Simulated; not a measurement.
# C3H9Sc: geometry optimisation

The task: find the minimum of C3H9Sc nearest to the start.

Computed with an electronic-structure code. Level: RKS PBE-D4/def2-SVP.

**1. Starting geometry**

13 atoms, charge 0, spin multiplicity 1.

Atoms are counted from 1 here; the program's logs count them from 0.

Bond lengths: C1–Sc2 2.183 Å, C1–H5 1.115 Å, C1–H6 1.116 Å, C1–H7 1.114 Å, Sc2–C3 2.182 Å, Sc2–C4 2.182 Å, C3–H8 1.114 Å, C3–H9 1.115 Å, C3–H10 1.116 Å, C4–H11 1.117 Å, C4–H12 1.115 Å, C4–H13 1.114 Å. Angles: Sc2–C1–H5 111.6°, Sc2–C1–H6 111.7°, Sc2–C1–H7 113.1°, H5–C1–H6 105.8°, H5–C1–H7 107.4°, H6–C1–H7 106.8°, C1–Sc2–C3 119.7°, C1–Sc2–C4 120.4°, C3–Sc2–C4 119.9°, Sc2–C3–H8 112.9°, Sc2–C3–H9 112.5°, Sc2–C3–H10 110.9°, H8–C3–H9 107.6°, H8–C3–H10 106.6°, H9–C3–H10 105.9°, Sc2–C4–H11 110.8°, Sc2–C4–H12 112.8°, Sc2–C4–H13 112.6° and more.

Geometry (Å):

```
atom     x (Å)     y (Å)     z (Å)
  C1  -0.74028   1.94065  -0.66881
 Sc2  -0.00945  -0.00462   0.00097
  C3   1.65299  -0.10977   1.41014
  C4  -0.92944  -1.84183  -0.73237
  H5   0.09744   2.61217  -0.97142
  H6  -1.28299   2.47980   0.14380
  H7  -1.44065   1.87164  -1.53227
  H8   1.74774  -1.10829   1.89461
  H9   1.57485   0.65155   2.22092
 H10   2.62409   0.08907   0.89647
 H11  -0.52951  -2.11156  -1.73931
 H12  -2.03399  -1.75406  -0.85345
 H13  -0.73079  -2.71477  -0.06931
```

**2. Relaxation**

The input, input.yaml:

```yaml
crystal:
  periodic: [false, false, false]
  atoms:
    - { symbol: C, position_ang: [-0.740284, 1.940651, -0.668806] }
    - { symbol: Sc, position_ang: [-0.009454, -0.004624, 0.000974] }
    - { symbol: C, position_ang: [1.652987, -0.10977, 1.410143] }
    - { symbol: C, position_ang: [-0.929442, -1.841825, -0.732367] }
    - { symbol: H, position_ang: [0.097443, 2.612168, -0.971418] }
    - { symbol: H, position_ang: [-1.282991, 2.479803, 0.143798] }
    - { symbol: H, position_ang: [-1.440648, 1.871643, -1.532266] }
    - { symbol: H, position_ang: [1.747742, -1.108287, 1.894609] }
    - { symbol: H, position_ang: [1.574845, 0.651555, 2.220923] }
    - { symbol: H, position_ang: [2.624087, 0.089068, 0.896466] }
    - { symbol: H, position_ang: [-0.529506, -2.111562, -1.739314] }
    - { symbol: H, position_ang: [-2.033994, -1.754058, -0.853447] }
    - { symbol: H, position_ang: [-0.730785, -2.714772, -0.069305] }
basis:
  gaussian: { orbitals: def2-SVP }
hamiltonian:
  xc: pbe
  dispersion: d4
output:
  forces: true
relax:
  f_tol: 0.003
  max_steps: 120
```

Command:

```console
dft run input.yaml --threads 1 --pin off --max-ram 2560MiB --backend cpu --events-out ev --progress --plain --runs-dir out
```

Output:

```text
Warning: RAYON_NUM_THREADS=1 ignored (pool sized by the plan → 1); use --threads N
The last accepted step is kept in <dir> (removed where the run ends without a failure and the disk answers)
Engine: dft, aarch64-unknown-linux-gnu
Functional definition: PBE
  parameter kappa = 0.804
  parameter beta = 0.06672455060314922
  exchange = pbe_x(kappa = kappa, mu = beta*pi^2/3)
  correlation = pbe_c(beta = beta)
1378 factors; their error is unknown
mean field evaluation 1: about -23916.2879 eV, gradient 9.9e1 eV
mean field evaluation 2: about -23663.9392 eV, gradient 3.1e2 eV
mean field evaluation 4: about -23923.2515 eV, gradient 8.2e1 eV
mean field evaluation 8: about -23941.1038 eV, gradient 2.4e-1 eV
mean field evaluation 16: about -23941.0646 eV, gradient 2.7e-3 eV
mean field -23941.06461776 eV, -879.8178968662 hartree, gradient 2.5e-5 eV, S^2 0.000000; 0 other end points of the search recorded, 0 dependent functions left out
the calculation of the forces begins
reference -23941.06466768 eV, -879.8178987007 hartree; 24, 24 occupied and 94, 94 virtual orbitals, 1378 factors
relax step   1: F+E_penalty+E_count = -23941.25733219 eV  Δ(F+E_penalty+E_count) = +0.000e0 eV  max|allowed force component| = 2.692e-2 eV/Å  Δτ_max = 0.0000 Å  (29 SCF iters, accepted)
these checks for a lower state are left out or cut short: starts, cluster_reference, orbital_swaps, neighbouring_geometries, increment
1378 factors; their error is unknown
mean field -23941.06556761 eV, -879.8179317726 hartree, gradient 2.4e-5 eV, S^2 0.000000; 0 other end points of the search recorded, 0 dependent functions left out
the calculation of the forces begins
reference -23941.06561771 eV, -879.8179336137 hartree; 24, 24 occupied and 94, 94 virtual orbitals, 1378 factors
relax step   2: F+E_penalty+E_count = -23941.25784155 eV  Δ(F+E_penalty+E_count) = -5.094e-4 eV  max|allowed force component| = 1.392e-2 eV/Å  Δτ_max = 0.0165 Å  (32 SCF iters, accepted)
these checks for a lower state are left out or cut short: starts, cluster_reference, orbital_swaps, neighbouring_geometries, increment
1378 factors; their error is unknown
mean field evaluation 32: about -23941.0660 eV, gradient 1.3e-3 eV
mean field -23941.06603170 eV, -879.8179488276 hartree, gradient 2.5e-5 eV, S^2 0.000000; 0 other end points of the search recorded, 0 dependent functions left out
the calculation of the forces begins
reference -23941.06608179 eV, -879.8179506684 hartree; 24, 24 occupied and 94, 94 virtual orbitals, 1378 factors
relax step   3: F+E_penalty+E_count = -23941.25829509 eV  Δ(F+E_penalty+E_count) = -4.535e-4 eV  max|allowed force component| = 1.782e-2 eV/Å  Δτ_max = 0.0200 Å  (30 SCF iters, accepted)
[... from here on, the SCF cycles and remarks between the steps are left out ...]
relax step   4: F+E_penalty+E_count = -23941.25910802 eV  Δ(F+E_penalty+E_count) = -8.129e-4 eV  max|allowed force component| = 2.398e-2 eV/Å  Δτ_max = 0.0278 Å  (29 SCF iters, accepted)
relax step   5: F+E_penalty+E_count = -23941.26077887 eV  Δ(F+E_penalty+E_count) = -1.671e-3 eV  max|allowed force component| = 3.214e-2 eV/Å  Δτ_max = 0.0405 Å  (30 SCF iters, accepted)
relax step   6: F+E_penalty+E_count = -23941.26404433 eV  Δ(F+E_penalty+E_count) = -3.265e-3 eV  max|allowed force component| = 4.087e-2 eV/Å  Δτ_max = 0.0573 Å  (28 SCF iters, accepted)
relax step   7: F+E_penalty+E_count = -23941.26964441 eV  Δ(F+E_penalty+E_count) = -5.600e-3 eV  max|allowed force component| = 4.383e-2 eV/Å  Δτ_max = 0.0753 Å  (28 SCF iters, accepted)
relax step   8: F+E_penalty+E_count = -23941.27720570 eV  Δ(F+E_penalty+E_count) = -7.561e-3 eV  max|allowed force component| = 5.510e-2 eV/Å  Δτ_max = 0.0890 Å  (28 SCF iters, accepted)
relax step   9: F+E_penalty+E_count = -23941.28691753 eV  Δ(F+E_penalty+E_count) = -9.712e-3 eV  max|allowed force component| = 1.828e-1 eV/Å  Δτ_max = 0.1958 Å  (34 SCF iters, accepted)
relax step  10: F+E_penalty+E_count = -23941.29406844 eV  Δ(F+E_penalty+E_count) = -7.151e-3 eV  max|allowed force component| = 1.768e-1 eV/Å  Δτ_max = 0.0609 Å  (29 SCF iters, accepted)
relax step  11: F+E_penalty+E_count = -23941.29826443 eV  Δ(F+E_penalty+E_count) = -4.196e-3 eV  max|allowed force component| = 6.122e-2 eV/Å  Δτ_max = 0.0662 Å  (28 SCF iters, accepted)
relax step  12: F+E_penalty+E_count = -23941.29958658 eV  Δ(F+E_penalty+E_count) = -1.322e-3 eV  max|allowed force component| = 6.334e-3 eV/Å  Δτ_max = 0.0220 Å  (30 SCF iters, accepted)
relax step  13: F+E_penalty+E_count = -23941.29968013 eV  Δ(F+E_penalty+E_count) = -9.355e-5 eV  max|allowed force component| = 1.309e-3 eV/Å  Δτ_max = 0.0135 Å  (30 SCF iters, accepted)
relax step  14: F+E_penalty+E_count = -23941.29977599 eV  Δ(F+E_penalty+E_count) = -9.586e-5 eV  max|allowed force component| = 2.019e-2 eV/Å  Δτ_max = 0.0392 Å  (30 SCF iters, accepted)
relax step  15: F+E_penalty+E_count = -23941.29983553 eV  Δ(F+E_penalty+E_count) = -5.954e-5 eV  max|allowed force component| = 1.422e-2 eV/Å  Δτ_max = 0.0136 Å  (31 SCF iters, accepted)
relax step  16: F+E_penalty+E_count = -23941.29995237 eV  Δ(F+E_penalty+E_count) = -1.168e-4 eV  max|allowed force component| = 4.157e-2 eV/Å  Δτ_max = 0.0524 Å  (29 SCF iters, accepted)
relax step  17: F+E_penalty+E_count = -23941.30001878 eV  Δ(F+E_penalty+E_count) = -6.641e-5 eV  max|allowed force component| = 2.173e-2 eV/Å  Δτ_max = 0.0049 Å  (22 SCF iters, accepted)
relax step  18: F+E_penalty+E_count = -23941.30011038 eV  Δ(F+E_penalty+E_count) = -9.161e-5 eV  max|allowed force component| = 9.569e-3 eV/Å  Δτ_max = 0.0280 Å  (30 SCF iters, accepted)
relax step  19: F+E_penalty+E_count = -23941.29989236 eV  Δ(F+E_penalty+E_count) = +2.180e-4 eV  max|allowed force component| = 8.978e-2 eV/Å  Δτ_max = 0.0786 Å  (29 SCF iters, rejected (line search))
relax step  20: F+E_penalty+E_count = -23941.30019429 eV  Δ(F+E_penalty+E_count) = -8.390e-5 eV  max|allowed force component| = 3.014e-3 eV/Å  Δτ_max = 0.0317 Å  (30 SCF iters, accepted)
relax step  21: F+E_penalty+E_count = -23941.29948629 eV  Δ(F+E_penalty+E_count) = +7.080e-4 eV  max|allowed force component| = 1.363e-1 eV/Å  Δτ_max = 0.0975 Å  (29 SCF iters, rejected (line search))
relax step  22: F+E_penalty+E_count = -23941.30023439 eV  Δ(F+E_penalty+E_count) = -4.010e-5 eV  max|allowed force component| = 2.530e-3 eV/Å  Δτ_max = 0.0164 Å  (30 SCF iters, accepted)
relax step  23: F+E_penalty+E_count = -23941.30024087 eV  Δ(F+E_penalty+E_count) = -6.478e-6 eV  max|allowed force component| = 3.968e-2 eV/Å  Δτ_max = 0.0476 Å  (29 SCF iters, accepted)
relax step  24: F+E_penalty+E_count = -23941.30031101 eV  Δ(F+E_penalty+E_count) = -7.015e-5 eV  max|allowed force component| = 1.472e-2 eV/Å  Δτ_max = 0.0086 Å  (23 SCF iters, accepted)
relax step  25: F+E_penalty+E_count = -23941.30033674 eV  Δ(F+E_penalty+E_count) = -2.572e-5 eV  max|allowed force component| = 1.082e-2 eV/Å  Δτ_max = 0.0090 Å  (31 SCF iters, accepted)
relax step  26: F+E_penalty+E_count = -23941.30039346 eV  Δ(F+E_penalty+E_count) = -5.673e-5 eV  max|allowed force component| = 2.125e-2 eV/Å  Δτ_max = 0.0405 Å  (29 SCF iters, accepted)
relax step  27: F+E_penalty+E_count = -23941.30042889 eV  Δ(F+E_penalty+E_count) = -3.543e-5 eV  max|allowed force component| = 1.707e-2 eV/Å  Δτ_max = 0.0148 Å  (30 SCF iters, accepted)
relax step  28: F+E_penalty+E_count = -23941.30047890 eV  Δ(F+E_penalty+E_count) = -5.001e-5 eV  max|allowed force component| = 2.255e-2 eV/Å  Δτ_max = 0.0339 Å  (29 SCF iters, accepted)
relax step  29: F+E_penalty+E_count = -23941.30050612 eV  Δ(F+E_penalty+E_count) = -2.721e-5 eV  max|allowed force component| = 2.020e-2 eV/Å  Δτ_max = 0.0127 Å  (31 SCF iters, accepted)
relax step  30: F+E_penalty+E_count = -23941.30055772 eV  Δ(F+E_penalty+E_count) = -5.160e-5 eV  max|allowed force component| = 2.490e-3 eV/Å  Δτ_max = 0.0118 Å  (31 SCF iters, accepted)
relax step  31: F+E_penalty+E_count = -23941.30059370 eV  Δ(F+E_penalty+E_count) = -3.598e-5 eV  max|allowed force component| = 4.967e-3 eV/Å  Δτ_max = 0.0244 Å  (30 SCF iters, accepted)
relax step  32: F+E_penalty+E_count = -23941.30037297 eV  Δ(F+E_penalty+E_count) = +2.207e-4 eV  max|allowed force component| = 6.934e-2 eV/Å  Δτ_max = 0.0649 Å  (29 SCF iters, rejected (line search))
these checks for a lower state are left out or cut short: starts, cluster_reference, orbital_swaps, neighbouring_geometries, increment
1378 factors; their error is unknown
mean field -23941.09987943 eV, -879.8191927088 hartree, gradient 2.3e-5 eV, S^2 0.000000; 0 other end points of the search recorded, 0 dependent functions left out
the calculation of the forces begins
reference -23941.09992609 eV, -879.8191944234 hartree; 24, 24 occupied and 94, 94 virtual orbitals, 1378 factors
relax step  33: F+E_penalty+E_count = -23941.30061446 eV  Δ(F+E_penalty+E_count) = -2.076e-5 eV  max|allowed force component| = 2.785e-3 eV/Å  Δτ_max = 0.0152 Å  (30 SCF iters, accepted)
1378 factors; their error is unknown
mean field evaluation 256: about -23941.0998 eV, gradient 2.0e-1 eV
mean field -23941.09987943 eV, -879.8191927088 hartree, gradient 2.6e-5 eV, S^2 0.000000; 1 other end points of the search recorded, 0 dependent functions left out
the calculation of the forces begins
reference -23941.09992609 eV, -879.8191944234 hartree; 24, 24 occupied and 94, 94 virtual orbitals, 1378 factors
Total energy: -23941.30066112 eV, -879.8265712998 hartree
Atom 0 at    -0.728826     1.866306    -0.637118 Å, force     0.000160     0.001112     0.000774 eV/Å
Atom 1 at     0.405604     0.013166    -0.456294 Å, force    -0.000499    -0.002785    -0.000193 eV/Å
Atom 2 at     1.595379    -0.092014     1.367634 Å, force     0.000090     0.002322    -0.002476 eV/Å
Atom 3 at    -0.790794    -1.772577    -0.819922 Å, force    -0.000857     0.000249    -0.001503 eV/Å
Atom 4 at    -0.185091     2.669042    -1.188597 Å, force    -0.001738    -0.001315     0.000693 eV/Å
Atom 5 at    -0.941022     2.270371     0.379765 Å, force     0.000065     0.000177    -0.002329 eV/Å
Atom 6 at    -1.706983     1.714888    -1.146871 Å, force     0.001928     0.000609     0.001533 eV/Å
Atom 7 at     1.191358    -0.878974     2.044811 Å, force    -0.001012    -0.001751     0.001372 eV/Å
Atom 8 at     1.579017     0.871577     1.925305 Å, force     0.000423     0.000642     0.001148 eV/Å
Atom 9 at     2.665364    -0.348958     1.184008 Å, force     0.000177     0.000143     0.000106 eV/Å
Atom 10 at    -0.626538    -2.219976    -1.828645 Å, force    -0.000496     0.000749     0.001125 eV/Å
Atom 11 at    -1.875125    -1.524479    -0.754496 Å, force     0.001539    -0.000369    -0.000235 eV/Å
Atom 12 at    -0.582344    -2.568383    -0.069589 Å, force     0.000218     0.000217    -0.000016 eV/Å
Dipole moment:     0.371746     0.013722    -0.414845 e Å
```

Run time: 2.9 min. Hardware: 1 thread of Arm Neoverse V1, shared host; peak memory 0.16 GiB.

Relaxation path:

```csv
step,energy from step 1 (eV),largest force component (eV/Å)
1,0.0000,0.0269
2,-0.0005,0.0139
3,-0.0010,0.0178
4,-0.0018,0.0240
5,-0.0034,0.0321
6,-0.0067,0.0409
7,-0.0123,0.0438
8,-0.0199,0.0551
9,-0.0296,0.1828
10,-0.0367,0.1768
11,-0.0409,0.0612
12,-0.0423,0.0063
13,-0.0423,0.0013
14,-0.0424,0.0202
15,-0.0425,0.0142
16,-0.0426,0.0416
17,-0.0427,0.0217
18,-0.0428,0.0096
19,-0.0426,0.0898
20,-0.0429,0.0030
21,-0.0422,0.1363
22,-0.0429,0.0025
23,-0.0429,0.0397
24,-0.0430,0.0147
25,-0.0430,0.0108
26,-0.0431,0.0213
27,-0.0431,0.0171
28,-0.0431,0.0226
29,-0.0432,0.0202
30,-0.0432,0.0025
31,-0.0433,0.0050
32,-0.0430,0.0693
33,-0.0433,0.0028
```

Bond lengths before and after, largest changes first:

```csv
bond,before (Å),after (Å),change (Å)
C1–Sc2,2.183,2.180,-0.003
Sc2–C3,2.182,2.180,-0.002
Sc2–C4,2.182,2.180,-0.002
C3–H9,1.115,1.113,-0.001
C1–H6,1.116,1.115,-0.001
C4–H11,1.117,1.116,-0.001
C3–H10,1.116,1.116,-0.001
C4–H13,1.114,1.113,-0.001
```

**3. What came out**

| quantity | value |
| --- | --- |
| energy gained | 0.0433 eV |
| root mean square move | 0.390 Å |
| dipole moment | 2.68 D |

**Reading.** Bond lengths: C1–Sc2 2.180 Å, C1–H5 1.115 Å, C1–H6 1.115 Å, C1–H7 1.113 Å, Sc2–C3 2.180 Å, Sc2–C4 2.180 Å, C3–H8 1.114 Å, C3–H9 1.113 Å, C3–H10 1.116 Å, C4–H11 1.116 Å, C4–H12 1.114 Å, C4–H13 1.113 Å. Angles: Sc2–C1–H5 113.5°, Sc2–C1–H6 109.4°, Sc2–C1–H7 112.3°, H5–C1–H6 106.4°, H5–C1–H7 107.4°, H6–C1–H7 107.4°, C1–Sc2–C3 113.2°, C1–Sc2–C4 113.4°, C3–Sc2–C4 113.5°, Sc2–C3–H8 110.2°, Sc2–C3–H9 111.7°, Sc2–C3–H10 113.4°, H8–C3–H9 107.6°, H8–C3–H10 106.6°, H9–C3–H10 107.2°, Sc2–C4–H11 113.5°, Sc2–C4–H12 110.0°, Sc2–C4–H13 111.7° and more. No frequencies were computed here.
